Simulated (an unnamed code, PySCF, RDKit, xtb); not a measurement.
# C2H3GaS2: which of the isomers drawn lies lowest?, part 2 of 2

A sample of isomers of C2H3GaS2 is drawn. Aim: find which of them has the lowest free energy at 298.15 K, then its properties. The sample is small against all isomers, and the most stable one of this formula need not be in it. One structure proposed beforehand is put among the starts (marked given), to see whether the search confirms or beats it.

xtb, the unnamed code and PySCF; isolated molecules.

**12. Putting it together**

Energies in kcal/mol from c747; G adds the thermal terms to the CCSD(T)/def2-SVP + MP2/def2-TZVPP - MP2/def2-SVP energy. The columns left of the relaxed level are at the tight-binding geometries.

```tsv
label	SMILES	spin	GFN2-xTB	HF/STO-3G	r2SCAN-D4/def2-SVP	B3LYP-D3(BJ)/def2-SVP	HF/def2-SVP	MP2/def2-SVP	CCSD(T)/def2-SVP + MP2/def2-TZVPP - MP2/def2-SVP	G	share at equilibrium	T1
c747	C1=C[S][GaH][S]1	singlet	0.0	0.0	0.0	0.0	0.0	0.0	0.0	0.0	100.0 %	0.016
c831	[CH2][C]1[S][GaH][S]1 ‡	singlet	9.5	21.5	16.5	16.5	14.9	16.8	14.9	14.1	< 0.1 %	0.015
c269	[CH][C][GaH][S][SH] ‡	singlet	52.2	76.1	66.3	59.7	50.2	60.1	54.4	47.4	< 0.1 %	0.014
```

‡ marks the bonded skeleton alone, with all bonds drawn single: no Lewis structure was assigned that passes a check against the bond lengths.

Lowest found: c747, `C1=C[S][GaH][S]1`, a singlet of point group C2v. Bond lengths: C1–C2 1.349 Å, C2–S4 1.763 Å, Ga3–S4 2.220 Å, C1–S5 1.763 Å, Ga3–S5 2.220 Å, C1–H6 1.093 Å, C2–H7 1.093 Å, Ga3–H8 1.547 Å. Some angles: C1–C2–S4 125.4°, C2–C1–S5 125.4°, C2–S4–Ga3 94.9°, S4–Ga3–S5 99.6°, C1–S5–Ga3 94.9°, C1–C2–H7 120.3°, S4–C2–H7 114.4°, C2–C1–H6 120.3°, S5–C1–H6 114.4°, S4–Ga3–H8 130.2°.

```xyz
8

C    -0.2804    0.5741   -1.1938
C     0.9177    0.0590   -0.8468
Ga   -0.7961   -0.6059    1.4594
S     1.2652   -0.7924    0.6573
S    -1.7444    0.5016   -0.2143
H    -0.4028    1.0878   -2.1509
H     1.7733    0.1522   -1.5206
H    -1.3969   -1.1031    2.7957
```

**13. Density, orbitals and dipole (PBE0/def2-TZVPD)**

File input.yaml:

```yaml
crystal:
  periodic: [false, false, false]
  atoms:
    - symbol: C
      position_ang: [-0.280374, 0.574141, -1.193790]
    - symbol: C
      position_ang: [0.917699, 0.059027, -0.846805]
    - symbol: Ga
      position_ang: [-0.796132, -0.605939, 1.459362]
    - symbol: S
      position_ang: [1.265179, -0.792405, 0.657308]
    - symbol: S
      position_ang: [-1.744417, 0.501570, -0.214330]
    - symbol: H
      position_ang: [-0.402807, 1.087797, -2.150859]
    - symbol: H
      position_ang: [1.773346, 0.152152, -1.520608]
    - symbol: H
      position_ang: [-1.396930, -1.103124, 2.795712]
basis:
  gaussian:
    orbitals: def2-TZVPD
output: {forces: true, orbitals: {seedname: orbitals}}
hamiltonian:
  xc: {name: PBE0}
```

Command:

```sh
$ dft run input.yaml --threads 2 --pin off --max-ram 4350MiB --events-out events.jsonl --progress --plain --runs-dir runs
```

Log, shortened:

```text
Warning: RAYON_NUM_THREADS=2 ignored (pool sized by the plan → 2); use --threads N
Functional definition: PBE0
  name "PBE0"
[...]
1555 factors; their error is unknown
[...]
mean field -76157.67912157 eV, -2798.7430861888 hartree, gradient 1.7e-5 eV, S^2 0.000000; 0 other end points of the search recorded, 0 dependent functions left out
[...]
reference -76157.67916459 eV, -2798.7430877697 hartree; 39, 39 occupied and 208, 208 virtual orbitals, 1555 factors
Total energy: -76157.67916459 eV, -2798.7430877697 hartree
Atom 0 at    -0.280374     0.574141    -1.193790 Å, force     0.179993    -0.140690     0.178719 eV/Å
Atom 1 at     0.917699     0.059027    -0.846805 Å, force    -0.280657     0.057394     0.045262 eV/Å
Atom 2 at    -0.796132    -0.605939     1.459362 Å, force     0.163016     0.134879    -0.362651 eV/Å
Atom 3 at     1.265179    -0.792405     0.657308 Å, force    -0.402561     0.253153    -0.276646 eV/Å
Atom 4 at    -1.744417     0.501570    -0.214330 Å, force     0.529873    -0.147750    -0.006556 eV/Å
Atom 5 at    -0.402807     1.087797    -2.150859 Å, force     0.035387    -0.150236     0.280114 eV/Å
Atom 6 at     1.773346     0.152152    -1.520608 Å, force    -0.250099    -0.027485     0.197462 eV/Å
Atom 7 at    -1.396930    -1.103124     2.795712 Å, force     0.025048     0.020734    -0.055704 eV/Å
Dipole moment:    -0.015490    -0.012812     0.034466 e Å
```

Wall time 27 s (2 threads of Intel Xeon at 2.50GHz (Skylake/Cascade Lake), shared host); peak memory 0.9 GiB.

**14. Frequencies after a tight-binding relaxation (GFN2-xTB)**

File start.xyz:

```xyz
8
c747
C     -0.280374     0.574141    -1.193790
C      0.917699     0.059027    -0.846805
Ga    -0.796132    -0.605939     1.459362
S      1.265179    -0.792405     0.657308
S     -1.744417     0.501570    -0.214330
H     -0.402807     1.087797    -2.150859
H      1.773346     0.152152    -1.520608
H     -1.396930    -1.103124     2.795712
```

Command:

```sh
$ xtb start.xyz --gfn 2 --ohess tight
```

Log, shortened:

```text
* xtb version 6.7.1
[...]
          :  # basis functions                  41          :
[...]
          :  # electrons                        26          :
[...]
          :  Hamiltonian                  GFN2-xTB          :
[...]
          :  net charge                          0          :
          :  unpaired electrons                  0          :
[...]
   *** convergence criteria satisfied after 11 iterations ***
[...]
   *** GEOMETRY OPTIMIZATION CONVERGED AFTER 6 ITERATIONS ***
[...]
   *** convergence criteria satisfied after 3 iterations ***
[...]
         ::                     SUMMARY                     ::
         :::::::::::::::::::::::::::::::::::::::::::::::::::::
         :: total energy             -13.517965087933 Eh    ::
         :: gradient norm              0.000123414600 Eh/a0 ::
         :: HOMO-LUMO gap              2.987196139352 eV    ::
         ::.................................................::
         :: SCC energy               -13.635905152383 Eh    ::
         :: -> isotropic ES            0.017271234437 Eh    ::
         :: -> anisotropic ES          0.001277707681 Eh    ::
         :: -> anisotropic XC          0.006138872833 Eh    ::
         :: -> dispersion             -0.007600178996 Eh    ::
         :: repulsion energy           0.117940064450 Eh    ::
         :: add. restraining           0.000000000000 Eh    ::
         :: total charge              -0.000000000000 e     ::
         :::::::::::::::::::::::::::::::::::::::::::::::::::::
[...]
        13        2.0000           -0.3814302             -10.3792 (HOMO)
        14                         -0.2716527              -7.3920 (LUMO)
[...]
     #   Z          covCN         q      C6AA      α(0)
     1   6 C        2.946     0.002    27.992     8.677
     2   6 C        2.946     0.002    27.992     8.677
     3  31 Ga       2.704     0.219   213.169    32.742
     4  16 S        1.863    -0.167   148.115    20.484
     5  16 S        1.863    -0.167   148.115    20.484
     6   1 H        0.926     0.074     2.044     2.236
     7   1 H        0.926     0.074     2.044     2.236
     8   1 H        0.899    -0.036     3.766     3.036
[...]
          | TOTAL ENERGY              -13.517965087938 Eh   |
          | TOTAL ENTHALPY            -13.471094643986 Eh   |
          | TOTAL FREE ENERGY         -13.509484294300 Eh   |
          | GRADIENT NORM               0.000123416705 Eh/α |
[...]
```

**15. Electronic excitations (TD-PBE0/def2-SVPD)**

An in-house driver calls PySCF's response routines at TD-PBE0/def2-SVPD; it has no typed input.

Log:

```text
coarse grid: 37824 points
cycle   1  E = -2798.1010763584  dE =  1.079e-01  |g| = 5.290e-01  |ddm| = 4.879e+00
cycle   2  E = -2798.0532180929  dE =  4.786e-02  |g| = 7.428e-01  |ddm| = 1.732e+00
cycle   3  E = -2798.1485206968  dE = -9.530e-02  |g| = 5.174e-02  |ddm| = 1.032e+00
cycle   4  E = -2798.1492734285  dE = -7.527e-04  |g| = 2.835e-02  |ddm| = 1.947e-01
cycle   5  E = -2798.1495272440  dE = -2.538e-04  |g| = 8.319e-03  |ddm| = 6.544e-02
cycle   6  E = -2798.1495454405  dE = -1.820e-05  |g| = 1.565e-03  |ddm| = 2.433e-02
cycle   7  E = -2798.1495462472  dE = -8.067e-07  |g| = 2.571e-04  |ddm| = 4.905e-03
final grid: 75320 points
cycle   8  E = -2798.1495638790  dE = -3.545e-08  |g| = 2.436e-04  |ddm| = 4.947e-03
cycle   9  E = -2798.1495638661  dE =  1.294e-08  |g| = 3.226e-04  |ddm| = 1.643e-03
cycle  10  E = -2798.1495638976  dE = -3.153e-08  |g| = 4.825e-05  |ddm| = 9.293e-04
cycle  11  E = -2798.1495638981  dE = -4.984e-10  |g| = 7.021e-06  |ddm| = 8.278e-05
converged SCF energy = -2798.1495638981

Static polarisability (au): isotropic 90.972, principal 62.659 105.075 105.181

Singlet excitations
state   eV       nm        f      main configurations
  1   4.3406    285.6   0.06373   H->L 0.98
  2   4.7596    260.5   0.01790   H->L+1 0.97
  3   5.3567    231.5   0.03430   H->L+2 0.65, H-1->L 0.33
  4   5.5087    225.1   0.02212   H->L+4 0.70, H->L+5 0.24
  5   5.5394    223.8   0.00000   H->L+3 0.98
  6   5.8180    213.1   0.00000   H-2->L 0.98
  7   5.8854    210.7   0.01181   H->L+5 0.74, H->L+4 0.23
  8   5.8958    210.3   0.07268   H-1->L 0.55, H->L+2 0.24, H-2->L+1 0.18

Triplet excitations (Tamm-Dancoff, eV): 3.5554 3.7436 4.4201
```

The roots found:

```tsv
excited state	energy (eV)	strength
1	4.341	0.0637
2	4.760	0.0179
3	5.357	0.0343
4	5.509	0.0221
5	5.539	0.0000
6	5.818	0.0000
7	5.885	0.0118
8	5.896	0.0727
```

**16. NMR shieldings (GIAO PBE0/pcSseg-1)**

An in-house driver calls PySCF's response routines at GIAO PBE0/pcSseg-1; it has no typed input.

Log:

```text
coarse grid: 37824 points
cycle   1  E = -2798.3450889456  dE =  1.082e-01  |g| = 1.006e+00  |ddm| = 3.096e+00
cycle   2  E = -2798.2381337644  dE =  1.070e-01  |g| = 1.279e+00  |ddm| = 1.380e+00
cycle   3  E = -2798.4346749283  dE = -1.965e-01  |g| = 1.188e-01  |ddm| = 1.001e+00
cycle   4  E = -2798.4379734519  dE = -3.299e-03  |g| = 4.912e-02  |ddm| = 2.247e-01
cycle   5  E = -2798.4387515190  dE = -7.781e-04  |g| = 1.303e-02  |ddm| = 7.282e-02
cycle   6  E = -2798.4387930950  dE = -4.158e-05  |g| = 2.547e-03  |ddm| = 1.518e-02
cycle   7  E = -2798.4387948881  dE = -1.793e-06  |g| = 4.568e-04  |ddm| = 3.640e-03
final grid: 75320 points
cycle   8  E = -2798.4388065900  dE = -1.164e-08  |g| = 5.309e-04  |ddm| = 1.671e-03
cycle   9  E = -2798.4388065249  dE =  6.504e-08  |g| = 7.450e-04  |ddm| = 1.568e-03
cycle  10  E = -2798.4388066654  dE = -1.405e-07  |g| = 7.888e-05  |ddm| = 8.623e-04
cycle  11  E = -2798.4388066666  dE = -1.205e-09  |g| = 1.167e-05  |ddm| = 7.237e-05
cycle  12  E = -2798.4388066666  dE = -4.502e-11  |g| = 3.913e-06  |ddm| = 2.066e-05
converged SCF energy = -2798.4388066666

GIAO shielding tensors (ppm)
atom      isotropic    diamagn.    paramagn.     s11        s22        s33       span
  0 C       51.060     258.321    -207.262    -47.924     66.720    134.383    182.307
  1 C       51.061     258.377    -207.317    -47.923     66.721    134.384    182.307
  2 Ga    1216.132    2638.131   -1421.999   1107.690   1251.150   1289.556    181.866
  3 S      409.023    1057.468    -648.445    227.279    405.907    593.885    366.606
  4 S      409.036    1057.419    -648.383    227.285    405.916    593.905    366.620
  5 H       24.354      29.959      -5.604     19.328     25.977     27.758      8.430
  6 H       24.354      30.082      -5.727     19.328     25.977     27.758      8.430
  7 H       24.590      26.496      -1.905     18.378     18.549     36.845     18.466
```

Isotropic shieldings, averaged over atoms that the bond graph makes equivalent (absolute, not shifts):

```tsv
atoms	shielding (ppm)
C1, C2	51.1
Ga3	1216.1
S4, S5	409.0
H6, H7	24.35
H8	24.59
```

**17. The cation at the same geometry (PBE0/def2-TZVPD)**

File input.yaml:

```yaml
crystal:
  periodic: [false, false, false]
  atoms:
    - {symbol: C, position_ang: [-0.280374, 0.574141, -1.193790]}
    - {symbol: C, position_ang: [0.917699, 0.059027, -0.846805]}
    - {symbol: Ga, position_ang: [-0.796132, -0.605939, 1.459362]}
    - {symbol: S, position_ang: [1.265179, -0.792405, 0.657308]}
    - {symbol: S, position_ang: [-1.744417, 0.501570, -0.214330]}
    - {symbol: H, position_ang: [-0.402807, 1.087797, -2.150859]}
    - {symbol: H, position_ang: [1.773346, 0.152152, -1.520608]}
    - {symbol: H, position_ang: [-1.396930, -1.103124, 2.795712]}
basis:
  gaussian: {orbitals: def2-TZVPD}
magnetization: {spin_polarized: true, initial_magnetization: 1}
total_charge: 1
hamiltonian: {xc: pbe0}
```

Command:

```sh
$ dft run input.yaml --threads 2 --pin off --max-ram 4350MiB --events-out events.jsonl --progress --plain --runs-dir runs
```

Log:

```text
Warning: RAYON_NUM_THREADS=2 ignored (pool sized by the plan → 2); use --threads N
[... 2 set-up lines as earlier in the session ...]
  parameter a = 0.25
  parameter kappa = 0.804
  parameter beta = 0.06672455060314922
  exchange = (1 - a)*pbe_x(kappa = kappa, mu = beta*pi^2/3) + a*exact_x
  correlation = pbe_c(beta = beta)
1555 factors; their error is unknown
mean field evaluation 1: about -76134.4863 eV, gradient 5.6e1 eV
mean field evaluation 2: about -76067.7503 eV, gradient 1.1e2 eV
mean field evaluation 4: about -76148.8890 eV, gradient 7.2e0 eV
mean field evaluation 8: about -76149.1930 eV, gradient 7.5e-2 eV
mean field evaluation 16: about -76149.4122 eV, gradient 8.8e-4 eV
mean field -76149.41216680 eV, -2798.4392812045 hartree, gradient 6.6e-5 eV, S^2 0.754927; 0 other end points of the search recorded, 0 dependent functions left out
reference -76149.41220210 eV, -2798.4392825017 hartree; 39, 38 occupied and 208, 209 virtual orbitals, 1555 factors
Total energy: -76149.41220210 eV, -2798.4392825017 hartree
```

It took 37 s on 2 threads of Intel Xeon at 2.50GHz (Skylake/Cascade Lake), shared host; peak memory 1.1 GiB.

Difference from the parent: 8.27 eV.

**18. The anion at the same geometry (PBE0/def2-TZVPD)**

input.yaml: that of step 17 with these lines changed.

```diff
@@ -1 +1,3 @@
+basis:
+  gaussian: {orbitals: def2-TZVPD}
 crystal:
@@ -11,6 +13,5 @@
     - {symbol: H, position_ang: [-1.396930, -1.103124, 2.795712]}
-basis:
-  gaussian: {orbitals: def2-TZVPD}
+total_charge: -1
 magnetization: {spin_polarized: true, initial_magnetization: 1}
-total_charge: 1
-hamiltonian: {xc: pbe0}
+hamiltonian: {xc: {name: PBE0}}
+scf: {lower_state_search: "off"}
```

Command:

```sh
$ dft run input.yaml --threads 2 --pin off --max-ram 4350MiB --events-out events.jsonl --progress --plain --runs-dir runs
```

Log, shortened:

```text
Warning: RAYON_NUM_THREADS=2 ignored (pool sized by the plan → 2); use --threads N
[... 2 set-up lines as earlier in the session ...]
[...]
1555 factors; their error is unknown
[...]
mean field -76157.47739609 eV, -2798.7356729141 hartree, gradient 6.7e-6 eV, S^2 0.754460; 0 other end points of the search recorded, 0 dependent functions left out
reference -76157.47744440 eV, -2798.7356746894 hartree; 40, 39 occupied and 207, 208 virtual orbitals, 1555 factors
Total energy: -76157.47744440 eV, -2798.7356746894 hartree
Checks for a lower state left out: stability, starts, cluster_reference, orbital_swaps, neighbouring_geometries, increment
```

Wall time 24 s (2 threads of Intel Xeon at 2.50GHz (Skylake/Cascade Lake), shared host); peak memory 1.1 GiB.

Parent less the species with the added electron: -0.20 eV. The extra electron isn't bound at this geometry, so the number measures the basis, not the molecule.

**19. The triplet at the same geometry (PBE0/def2-TZVPD)**

input.yaml: that of step 18 with these lines changed.

```diff
@@ -1,3 +1 @@
-basis:
-  gaussian: {orbitals: def2-TZVPD}
 crystal:
@@ -13,5 +11,5 @@
     - {symbol: H, position_ang: [-1.396930, -1.103124, 2.795712]}
-total_charge: -1
-magnetization: {spin_polarized: true, initial_magnetization: 1}
-hamiltonian: {xc: {name: PBE0}}
-scf: {lower_state_search: "off"}
+basis:
+  gaussian: {orbitals: def2-TZVPD}
+magnetization: {spin_polarized: true, initial_magnetization: 2}
+hamiltonian: {xc: pbe0}
```

Command:

```sh
$ dft run input.yaml --threads 2 --pin off --max-ram 4350MiB --events-out events.jsonl --progress --plain --runs-dir runs
```

Log, shortened:

```text
Warning: RAYON_NUM_THREADS=2 ignored (pool sized by the plan → 2); use --threads N
[... 7 set-up lines as earlier in the session ...]
1555 factors; their error is unknown
mean field evaluation 1: about -76141.3255 eV, gradient 5.1e1 eV
mean field evaluation 2: about -76061.3094 eV, gradient 1.2e2 eV
mean field evaluation 4: about -76150.6973 eV, gradient 2.0e1 eV
mean field evaluation 8: about -76153.7837 eV, gradient 4.5e-1 eV
mean field evaluation 16: about -76154.0095 eV, gradient 4.7e-3 eV
mean field evaluation 32: about -76154.0095 eV, gradient 1.5e-5 eV
mean field evaluation 64: about -76154.0495 eV, gradient 2.0e0 eV
mean field -76154.08955180 eV, -2798.6111719327 hartree, gradient 2.9e-6 eV, S^2 2.015641; 10 other end points of the search recorded, 0 dependent functions left out
reference -76154.08959358 eV, -2798.6111734681 hartree; 40, 38 occupied and 207, 209 virtual orbitals, 1555 factors
Total energy: -76154.08959358 eV, -2798.6111734681 hartree
```

Wall time 3.4 min (2 threads of Intel Xeon at 2.50GHz (Skylake/Cascade Lake), shared host); peak memory 1.6 GiB.

It lies 3.59 eV above the singlet.

**20. What came out**

This closing draws on all 2 parts.

```
                                                        quantity                                                                   value
                                          lowest structure found                                          C1=C[S][GaH][S]1, singlet, C2v
                                                   next finalist             [CH2][C]1[S][GaH][S]1 ‡, singlet, 14.1 kcal/mol higher in G
                       share at equilibrium, among the finalists                                                                 100.0 %
                                                          funnel  18 starts, 9 minima at GFN2-xTB, 8 screening runs, 3 relaxed, 3 ranked
harmonic wavenumbers, lowest and highest (B3LYP-D3(BJ)/def2-SVP)                                                       160 and 3203 cm⁻¹
                             rotational constants, same geometry                                          0.08961, 0.08506, 0.04364 cm⁻¹
                                 dipole moment (PBE0/def2-TZVPD)                                                                  0.19 D
                                   HOMO energy (PBE0/def2-TZVPD)                                                                -6.43 eV
                                   LUMO energy (PBE0/def2-TZVPD)                                                                -1.28 eV
                                 HOMO–LUMO gap (PBE0/def2-TZVPD)                                                                 5.15 eV
                           lowest excitation (TD-PBE0/def2-SVPD)                                                     4.34 eV (f = 0.064)
                    strongest of the states computed, same level                                                     5.90 eV (f = 0.073)
             lowest triplet excitation, same level, Tamm-Dancoff                                                                 3.56 eV
                                      vertical ionisation energy                                                                 8.27 eV
                                      vertical electron affinity                      -0.20 eV (unbound: the value depends on the basis)
                                   vertical triplet less singlet                                                                +3.59 eV
```

What this shows: `C1=C[S][GaH][S]1` comes out lowest. Among the finalists first place is clear (14.1 kcal/mol); structures outside the list aren't covered. GFN2-xTB, HF/STO-3G, r2SCAN-D4/def2-SVP, B3LYP-D3(BJ)/def2-SVP, HF/def2-SVP and MP2/def2-SVP already put its bonding pattern lowest among the structures in one piece. Lowest found is not proven lowest: the search is finite, and each finalist counts with one conformer. Only 1 drawn pattern was tried, so whole families of isomers are missing, and the result ranks this sample alone. The lowest isomer need not be the one that is made and kept in a bottle, which depends on barriers.

‡ marks the bonded skeleton alone, with all bonds drawn single: no Lewis structure was assigned that passes a check against the bond lengths.
